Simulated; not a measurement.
# TlSi2Se2 (element-swapped structure): how the settings move a single-point run

Question: which choices in the input matter for TlSi2Se2 (element-swapped structure)?

Computed with an electronic-structure code (reference: DFT r2SCAN, plane waves, PAW, scalar-relativistic, no spin polarisation, unless a step's input says otherwise).

### Step 1. The structure to begin with

It takes space group I4/mmm (No. 139, tetragonal). Conventional cell: a = 4.060 Å, b = 4.060 Å, c = 14.006 Å, α = 90.00°, β = 90.00°, γ = 90.00°. Se (site symmetry 4mm) has 4 Si at 2.55 Å and 4 Tl at 3.48 Å as nearest neighbours. Tl (site symmetry 4/mmm) is surrounded by 8 Se at 3.48 Å. Si (site symmetry -4m2) has 4 Se at 2.55 Å and 4 Si at 2.87 Å as nearest neighbours.

As a file:

```
Se Tl Si
1.0
     0.00000    4.05992    0.00000
     4.05992    0.00000    0.00000
     2.02996    2.02996   -7.00304
Se Tl Si
2 1 2
Direct
  0.36000 0.36000 0.28000
  0.64000 0.64000 0.72000
  0.00000 0.00000 0.00000
  0.75000 0.25000 0.50000
  0.25000 0.75000 0.50000
```

### Step 2. Reference

input.yaml reads:

```yaml
crystal:
  lattice:
    - [0.0, 4.059916, 0.0]
    - [4.059916, 0.0, 0.0]
    - [2.029958, 2.029958, -7.003042]
  atoms:
    - { symbol: Se, position: [0.36, 0.36, 0.28] }
    - { symbol: Se, position: [0.64, 0.64, 0.72] }
    - { symbol: Tl, position: [0.0, 0.0, 0.0] }
    - { symbol: Si, position: [0.75, 0.25, 0.5] }
    - { symbol: Si, position: [0.25, 0.75, 0.5] }
  symmetry: { tolerance: 0.0003 }
kpoints:
  mp_grid: { grid: [5, 5, 5], shift: [0, 0, 0] }
magnetization:
  spin_polarized: false
scf:
  occupations: { method: tetrahedron }
hamiltonian:
  pseudopotentials: { kind: paw }
  xc: r2scan
basis:
  ecutwfc: 500
output:
  forces: true
  stress: true
  eigenvalues: true
```

On the command line:

```bash
dft run input.yaml --threads 1 --pin off --max-ram 2560MiB --backend cpu --events-out ev --progress --plain --runs-dir out
```

The program printed, cut to the lines that bear on the results:

```text
Warning: output.forces, output.stress, relax.cell or npt_langevin: where a Kohn–Sham band that disperses or a degenerate level is filled in part under the method tetrahedron, the forces or the stress that this run publishes need not agree with its energy (scf.occupations.method in the [...]
Warning: RAYON_NUM_THREADS=1 ignored (pool sized by the plan → 1); use --threads N
band count auto-derived: 33 (N_el = 53.0; filled up to band 27; 32 by the electrons, moments and atoms)
[...]
Pseudopotentials: kind: paw
Pseudopotential: Se, paw, valence charge 16, recommended cutoff 500 eV (meta_gga), Se.paw
Pseudopotential: Tl, paw, valence charge 13, recommended cutoff 500 eV (meta_gga), Tl.paw
Pseudopotential: Si, paw, valence charge 4, recommended cutoff 500 eV (meta_gga), Si.paw
Functional definition: r2SCAN
[...]
Crystal: 5 atoms, lattice volume = 115.431 Å³
Basis set: ecut = 500 eV, 2921 PW (Γ), exchange–correlation on 120×120×240 points (64 copies of the dense FFT grid, shifted against one another)
Bands: 33, of which v1, the nominal top of the filled ones, is band 27 counted from 1 (26 counted from 0)
Symmetry: 16 space group operations
Space group: I4/mmm (ITA 139), of the structure as read, at distance tolerance 1.5e-3 Å
k-points: 18 of 125
[...]
SCF iter   1: F=—  HF=-23689.954466 eV  |F-HF|=—  |Δ(HF+E_count)|=         —  Δρ=6.16e-3  dr2=1.85e-1  dr2_τ=1.01e-2  ethr=1.77e-3  ⟨swp⟩=7.8  Hψ=2771  notcnv=0
[...]
SCF iter   8: F=-23689.944694 eV  HF=-23689.944694 eV  |F-HF|=1.44e-8  |Δ(HF+E_count)|=   9.97e-7  Δρ=6.55e-6  dr2=8.82e-8  dr2_τ=1.51e-9  ethr=1.89e-10  ⟨swp⟩=5.7  Hψ=2894  notcnv=0
[...]
SCF converged after 8 iterations
Stability not checked: this state was not tested for a lower state beside it, because cold or Methfessel-Paxton smearing, or corrected tetrahedra, fill the levels in a way that the test cannot read (fill_not_monotonic; see scf.lower_state_search)
Free energy (F): -23689.944694 eV
[...]
E sigma→0 (E₀):  -23689.944694 eV
Entropy (-TS):   -0.000833 eV (-0.167 meV/atom)
Fermi energy:    9.244366 eV
[...]
--- Forces (eV/Å), atoms counted from 1 ---
  atom   1  Se     0.00000000     0.00000000     1.41455627
  atom   2  Se    -0.00000000     0.00000000    -1.41455627
  atom   3  Tl    -0.00000000    -0.00000000    -0.00000000
  atom   4  Si     0.00000000     0.00000000     0.00000000
  atom   5  Si    -0.00000000     0.00000000    -0.00000000
[...]
--- Stress (GPa, compression-positive) ---
        8.622663      -0.000000      -0.000000
       -0.000000       8.622663       0.000000
       -0.000000       0.000000       4.582033
  P = ⅓ Tr σ = 7.2758 GPa (72.758 kbar)
--- Band table (eV; the first three rows and the last of 18) ---
[...]
```

Run time: 6.3 s. Hardware: 1 thread of Intel Xeon 6975P-C (Granite Rapids), shared host; peak memory 0.69 GiB.

### Step 3. Variant: starting moments, spin_polarized true, occupations.method gaussian, occupations.width 0.15, dr2_threshold 0.0001

input.yaml reads:

```yaml
crystal:
  lattice:
    - [0.0, 4.059916, 0.0]
    - [4.059916, 0.0, 0.0]
    - [2.029958, 2.029958, -7.003042]
  atoms:
    - { symbol: Se, position: [0.36, 0.36, 0.28], spin: 1.0 }
    - { symbol: Se, position: [0.64, 0.64, 0.72], spin: 3.0 }
    - { symbol: Tl, position: [0.0, 0.0, 0.0], spin: 3.0 }
    - { symbol: Si, position: [0.75, 0.25, 0.5], spin: 3.0 }
    - { symbol: Si, position: [0.25, 0.75, 0.5], spin: 3.0 }
  symmetry: { tolerance: 0.0003 }
kpoints:
  mp_grid: { grid: [5, 5, 5], shift: [0, 0, 0] }
magnetization:
  spin_polarized: true
scf:
  occupations: { method: gaussian, width: 0.15 }
  convergence: { dr2_threshold: 0.0001 }
hamiltonian:
  pseudopotentials: { kind: paw }
  xc: r2scan
basis:
  ecutwfc: 500
output:
  forces: true
  stress: true
  eigenvalues: true
  write_density: true
  write_potential: true
  elf: true
  volumetric_format: npy
```

On the command line:

```bash
dft run input.yaml --threads 1 --pin off --max-ram 2560MiB --backend cpu --events-out ev --progress --plain --runs-dir out
```

The program printed, cut to the lines that bear on the results:

```text
Warning: scf.convergence.dr2_threshold = 1e-4 eV is looser than this run's default, which is 1e-7 eV or tighter. The error in the forces grows as the threshold's square root, so leave the key out unless less accurate forces are enough
Warning: output.stress: scf.convergence.dr2_threshold = 1e-4 eV is looser than the 5e-10 eV advised for a printed stress (1e-10 eV for each atom of the cell: 5). What an SCF threshold leaves in a stress goes as its square root, and in the free energy as the threshold itself, and one [...]
Warning: RAYON_NUM_THREADS=1 ignored (pool sized by the plan → 1); use --threads N
[...]
Pseudopotentials: kind: paw
Pseudopotential: Se, paw, valence charge 16, recommended cutoff 500 eV (meta_gga), Se.paw
Pseudopotential: Tl, paw, valence charge 13, recommended cutoff 500 eV (meta_gga), Tl.paw
Pseudopotential: Si, paw, valence charge 4, recommended cutoff 500 eV (meta_gga), Si.paw
Functional definition: r2SCAN
[...]
Crystal: 5 atoms, lattice volume = 115.431 Å³
Basis set: ecut = 500 eV, 2921 PW (Γ), exchange–correlation on 120×120×240 points (64 copies of the dense FFT grid, shifted against one another)
Bands: 40, of which v1, the nominal top of the filled ones, is band 27 counted from 1 (26 counted from 0)
Symmetry: 8 space group operations
[...]
WARN: the starting moments were not kept: the SCF closed with an absolute magnetisation of 1.1e-5 μB, where they sum to 13 μB in size (5 sites). That is at most 0.1 of that sum. Measured as dr2_m measures the in/out step, that magnetisation stands 8.4e-12 eV from none, at or under the [...]
this state was not tested for a lower state beside it, because the mixer in use, unlike msr1, does not test its closes by its own steps (another_mixer; see scf.mixing.algorithm and scf.lower_state_search)
SCF converged after 23 iterations
Magnetization: 0.0000 μB (26.5000 up, 26.5000 down)
Absolute magnetization: 0.0000 μB (∫|ρ↑−ρ↓|, with the PAW one-centre terms)
Spin contamination: 0.0000 ħ² per cell (⟨S²⟩ above its minimum at these occupations)
Per-site moments (μB) at R_I (Å): [(-2.182521936240717e-7, 1.0512189356775818), (-4.150234239455905e-7, 1.0512189356775818), (-2.3710374783317796e-7, 1.4340767970291326), (1.935868882210032e-6, 1.0512189356775818), (1.9358688822044674e-6, 1.0512189356775818)]
Free energy (F): -23689.955726 eV
[...]
E sigma→0 (E₀):  -23689.944743 eV
Entropy (-TS):   -0.021967 eV (-4.393 meV/atom)
Fermi energy:    9.229584 eV
[...]
--- Forces (eV/Å), atoms counted from 1 ---
  atom   1  Se     0.00000000     0.00000000     1.47714324
  atom   2  Se    -0.00000000    -0.00000000    -1.47714345
  atom   3  Tl     0.00000000     0.00000000     0.00000005
  atom   4  Si     0.00000000     0.00000000     0.00000015
  atom   5  Si    -0.00000000    -0.00000000     0.00000015
[...]
--- Stress (GPa, compression-positive) ---
        8.301584       0.000000       0.000000
        0.000000       8.301584       0.000000
        0.000000       0.000000       4.907408
  P = ⅓ Tr σ = 7.1702 GPa (71.702 kbar)
--- Band table (eV; the first three rows and the last of 36) ---
[...]
```

Wall time 65 s (1 thread of Intel Xeon 6975P-C (Granite Rapids), shared host); peak memory 0.7 GiB.

Changing the spin polarisation, smearing and convergence setting moves the energy by 0.0 meV/atom (σ→0 values), and the largest force goes from 1.41 to 1.48 eV/Å.

### Step 4. Again, with xc pbesol, accuracy high

input.yaml, as its differences from that of step 2:

```diff
@@ -20,3 +20,3 @@
   pseudopotentials: { kind: paw }
-  xc: r2scan
+  xc: pbesol
 basis:
@@ -27 +27,2 @@
   eigenvalues: true
+accuracy: high
```

On the command line:

```bash
dft run input.yaml --threads 1 --pin off --max-ram 2560MiB --backend cpu --events-out ev --progress --plain --runs-dir out
```

The program printed, cut to the lines that bear on the results:

```text
Warning: output.forces, output.stress, relax.cell or npt_langevin: where a Kohn–Sham band that disperses or a degenerate level is filled in part under the method tetrahedron, the forces or the stress that this run publishes need not agree with its energy (scf.occupations.method in the [...]
Warning: RAYON_NUM_THREADS=1 ignored (pool sized by the plan → 1); use --threads N
band count auto-derived: 33 (N_el = 53.0; filled up to band 27; 32 by the electrons, moments and atoms)
[...]
Pseudopotentials: kind: paw
Pseudopotential: Se, paw, valence charge 16, recommended cutoff 420 eV (normal), Se.paw
Pseudopotential: Tl, paw, valence charge 13, recommended cutoff 420 eV (normal), Tl.paw
Pseudopotential: Si, paw, valence charge 4, recommended cutoff 420 eV (normal), Si.paw
Functional definition: PBEsol
[...]
Crystal: 5 atoms, lattice volume = 115.431 Å³
Basis set: ecut = 500 eV, 2921 PW (Γ), exchange–correlation on 72×72×128 points (8 copies of the dense FFT grid, shifted against one another)
[...]
SCF iter  11: F=-23384.904355 eV  HF=-23384.904355 eV  |F-HF|=0.00e0  |Δ(HF+E_count)|=   1.40e-8  Δρ=8.48e-8  dr2=9.16e-12  ethr=1.00e-12  ⟨swp⟩=4.0  Hψ=1898  notcnv=0
[...]
SCF converged after 11 iterations
Stability not checked: this state was not tested for a lower state beside it, because cold or Methfessel-Paxton smearing, or corrected tetrahedra, fill the levels in a way that the test cannot read (fill_not_monotonic; see scf.lower_state_search)
Free energy (F): -23384.904355 eV
[...]
E sigma→0 (E₀):  -23384.904355 eV
Entropy (-TS):   -0.001448 eV (-0.290 meV/atom)
Fermi energy:    9.048595 eV
[...]
--- Forces (eV/Å), atoms counted from 1 ---
  atom   1  Se     0.00000000     0.00000000     1.22718215
  atom   2  Se    -0.00000000     0.00000000    -1.22718215
  atom   3  Tl    -0.00000000     0.00000000    -0.00000000
  atom   4  Si     0.00000000     0.00000000     0.00000000
  atom   5  Si    -0.00000000     0.00000000    -0.00000000
[...]
--- Stress (GPa, compression-positive) ---
        5.994190      -0.000000      -0.000000
       -0.000000       5.994190       0.000000
       -0.000000       0.000000       1.772717
  P = ⅓ Tr σ = 4.5870 GPa (45.870 kbar)
--- Band table (eV; the first three rows and the last of 18) ---
[...]
```

It took 4 s on 1 thread of Intel Xeon 6975P-C (Granite Rapids), shared host; peak memory 0.49 GiB.

After a change of functional the difference of the totals has no physical meaning; the pressure goes from 7.3 to 4.6 GPa and the largest force goes from 1.41 to 1.23 eV/Å. The accuracy level changed too. Cost: 11 SCF cycles against 8, 4 s against 6.3 s.

### Step 5. Changing settings: occupations.method gaussian, occupations.width 0.05

input.yaml, as its differences from that of step 2:

```diff
@@ -17,3 +17,3 @@
 scf:
-  occupations: { method: tetrahedron }
+  occupations: { method: gaussian, width: 0.05 }
 hamiltonian:
@@ -27 +27,5 @@
   eigenvalues: true
+  write_density: true
+  write_potential: true
+  elf: true
+  volumetric_format: npy
```

On the command line:

```bash
dft run input.yaml --threads 1 --pin off --max-ram 2560MiB --backend cpu --events-out ev --progress --plain --runs-dir out
```

The program printed, cut to the lines that bear on the results:

```text
Warning: RAYON_NUM_THREADS=1 ignored (pool sized by the plan → 1); use --threads N
[...]
Pseudopotentials: kind: paw
Pseudopotential: Se, paw, valence charge 16, recommended cutoff 500 eV (meta_gga), Se.paw
Pseudopotential: Tl, paw, valence charge 13, recommended cutoff 500 eV (meta_gga), Tl.paw
Pseudopotential: Si, paw, valence charge 4, recommended cutoff 500 eV (meta_gga), Si.paw
Functional definition: r2SCAN
[...]
Crystal: 5 atoms, lattice volume = 115.431 Å³
Basis set: ecut = 500 eV, 2921 PW (Γ), exchange–correlation on 120×120×240 points (64 copies of the dense FFT grid, shifted against one another)
Bands: 32, of which v1, the nominal top of the filled ones, is band 27 counted from 1 (26 counted from 0)
Symmetry: 16 space group operations
Space group: I4/mmm (ITA 139), of the structure as read, at distance tolerance 1.5e-3 Å
k-points: 18 of 125
[...]
SCF iter   1: F=—  HF=-23689.960450 eV  |F-HF|=—  |Δ(HF+E_count)|=         —  Δρ=6.30e-3  dr2=1.87e-1  dr2_τ=1.01e-2  ethr=1.77e-3  ⟨swp⟩=7.1  Hψ=2587  notcnv=0
[...]
SCF iter   7: F=-23689.948703 eV  HF=-23689.948703 eV  |F-HF|=3.32e-8  |Δ(HF+E_count)|=   6.09e-7  Δρ=7.29e-6  dr2=4.46e-8  dr2_τ=1.44e-9  ethr=1.89e-10  ⟨swp⟩=10.9  Hψ=4352  notcnv=0
[...]
SCF converged after 7 iterations
Free energy (F): -23689.948703 eV
[...]
E sigma→0 (E₀):  -23689.948375 eV
Entropy (-TS):   -0.000655 eV (-0.131 meV/atom)
Fermi energy:    9.255043 eV
[...]
--- Forces (eV/Å), atoms counted from 1 ---
  atom   1  Se     0.00000000     0.00000000     1.47956510
  atom   2  Se    -0.00000000     0.00000000    -1.47956510
  atom   3  Tl    -0.00000000    -0.00000000    -0.00000000
  atom   4  Si     0.00000000     0.00000000     0.00000000
  atom   5  Si    -0.00000000     0.00000000    -0.00000000
[...]
--- Stress (GPa, compression-positive) ---
        8.181642      -0.000000       0.000000
       -0.000000       8.181642       0.000000
        0.000000       0.000000       4.776713
  P = ⅓ Tr σ = 7.0467 GPa (70.467 kbar)
--- Band table (eV; the first three rows and the last of 18) ---
[...]
```

Run time: 6.4 s. Hardware: 1 thread of Intel Xeon 6975P-C (Granite Rapids), shared host; peak memory 0.69 GiB.

Changing the smearing moves the energy by -0.7 meV/atom (σ→0 values), and the largest force goes from 1.41 to 1.48 eV/Å.

### Step 6. Changing settings: mp_grid.grid [6, 6, 6]

input.yaml, as its differences from that of step 2:

```diff
@@ -13,3 +13,3 @@
 kpoints:
-  mp_grid: { grid: [5, 5, 5], shift: [0, 0, 0] }
+  mp_grid: { grid: [6, 6, 6], shift: [0, 0, 0] }
 magnetization:
```

On the command line:

```bash
dft run input.yaml --threads 1 --pin off --max-ram 2560MiB --backend cpu --events-out ev --progress --plain --runs-dir out
```

The program printed, cut to the lines that bear on the results:

```text
Warning: output.forces, output.stress, relax.cell or npt_langevin: where a Kohn–Sham band that disperses or a degenerate level is filled in part under the method tetrahedron, the forces or the stress that this run publishes need not agree with its energy (scf.occupations.method in the [...]
Warning: RAYON_NUM_THREADS=1 ignored (pool sized by the plan → 1); use --threads N
[...]
Pseudopotentials: kind: paw
Pseudopotential: Se, paw, valence charge 16, recommended cutoff 500 eV (meta_gga), Se.paw
Pseudopotential: Tl, paw, valence charge 13, recommended cutoff 500 eV (meta_gga), Tl.paw
Pseudopotential: Si, paw, valence charge 4, recommended cutoff 500 eV (meta_gga), Si.paw
Functional definition: r2SCAN
[...]
Crystal: 5 atoms, lattice volume = 115.431 Å³
Basis set: ecut = 500 eV, 2921 PW (Γ), exchange–correlation on 120×120×240 points (64 copies of the dense FFT grid, shifted against one another)
Bands: 32, of which v1, the nominal top of the filled ones, is band 27 counted from 1 (26 counted from 0)
Symmetry: 16 space group operations
[...]
SCF iter   8: F=-23690.002643 eV  HF=-23690.002643 eV  |F-HF|=1.79e-9  |Δ(HF+E_count)|=   1.36e-6  Δρ=6.20e-6  dr2=9.17e-8  dr2_τ=1.04e-9  ethr=1.89e-10  ⟨swp⟩=5.0  Hψ=4022  notcnv=0
[...]
SCF converged after 8 iterations
Stability not checked: this state was not tested for a lower state beside it, because cold or Methfessel-Paxton smearing, or corrected tetrahedra, fill the levels in a way that the test cannot read (fill_not_monotonic; see scf.lower_state_search)
Free energy (F): -23690.002643 eV
[...]
E sigma→0 (E₀):  -23690.002643 eV
Entropy (-TS):   -0.000255 eV (-0.051 meV/atom)
Fermi energy:    9.231381 eV
[...]
--- Forces (eV/Å), atoms counted from 1 ---
  atom   1  Se     0.00000000     0.00000000     1.13834358
  atom   2  Se    -0.00000000     0.00000000    -1.13834358
  atom   3  Tl    -0.00000000     0.00000000    -0.00000000
  atom   4  Si     0.00000000     0.00000000     0.00000000
  atom   5  Si    -0.00000000     0.00000000    -0.00000000
[...]
--- Stress (GPa, compression-positive) ---
        8.657538      -0.000000      -0.000000
       -0.000000       8.657538       0.000000
       -0.000000       0.000000       3.622049
  P = ⅓ Tr σ = 6.9790 GPa (69.790 kbar)
--- Band table (eV; the first three rows and the last of 30) ---
[...]
```

Wall time 8.2 s (1 thread of Intel Xeon 6975P-C (Granite Rapids), shared host); peak memory 0.72 GiB.

Changing the k-point mesh moves the energy by -11.6 meV/atom, and the largest force goes from 1.41 to 1.14 eV/Å. Sampling errors of the energy have no fixed sign.

### Step 7. Comparison

```tsv
run	ending	energy change	pressure (GPa)	gap (eV)	force (eV/Å)	cycles	time
reference	converged	0	7.3	0.00	1.41	8	6.3 s
1: starting moments, spin_polarized true, occupations.method gaussian, occupations.width 0.15, dr2_threshold 0.0001	converged	0.0 meV/atom (σ→0)	7.2	0.00	1.48	23	65 s
2: xc pbesol, accuracy high	converged	not comparable	4.6	0.00	1.23	11	4 s
3: occupations.method gaussian, occupations.width 0.05	converged	-0.7 meV/atom (σ→0)	7.0	0.00	1.48	7	6.4 s
4: mp_grid.grid [6, 6, 6]	converged	-11.6 meV/atom	7.0	0.00	1.14	8	8.2 s
```

Times don't compare one to one where runs were asked for different outputs or read a saved state (see the inputs); cycles may leave out searches for a lower state.

Residual by cycle in the longest SCF loop of each run; runs are numbered as in the table. The quantity is the density residual dr2, in eV.

```tsv
cycle	reference	run 1	run 2	run 3	run 4
1	0.185	6.14	0.155	0.187	0.161
3	0.0127	0.139	0.0052	0.00158	0.0107
5	8.7e-5	0.0174	4.6e-5	2.5e-5	6.7e-5
7	9.8e-7	0.00239	7.0e-7	4.5e-8	8.2e-7
9	-	0.00161	3.2e-9	-	-
11	-	3.2e-4	9.2e-12	-	-
13	-	3.2e-5	-	-	-
15	-	8.6e-7	-	-	-
17	-	5.5e-8	-	-	-
19	-	3.0e-9	-	-	-
21	-	3.4e-10	-	-	-
23	-	3.7e-11	-	-	-
```

**Reading.** The pressure spans 4.6 to 7.3 GPa over the reference and the converged variants that are taken as comparable (the table has all).

The reference has limits of its own: its mesh is coarse for a cell with so small a gap or none; the structure is made up and not relaxed.
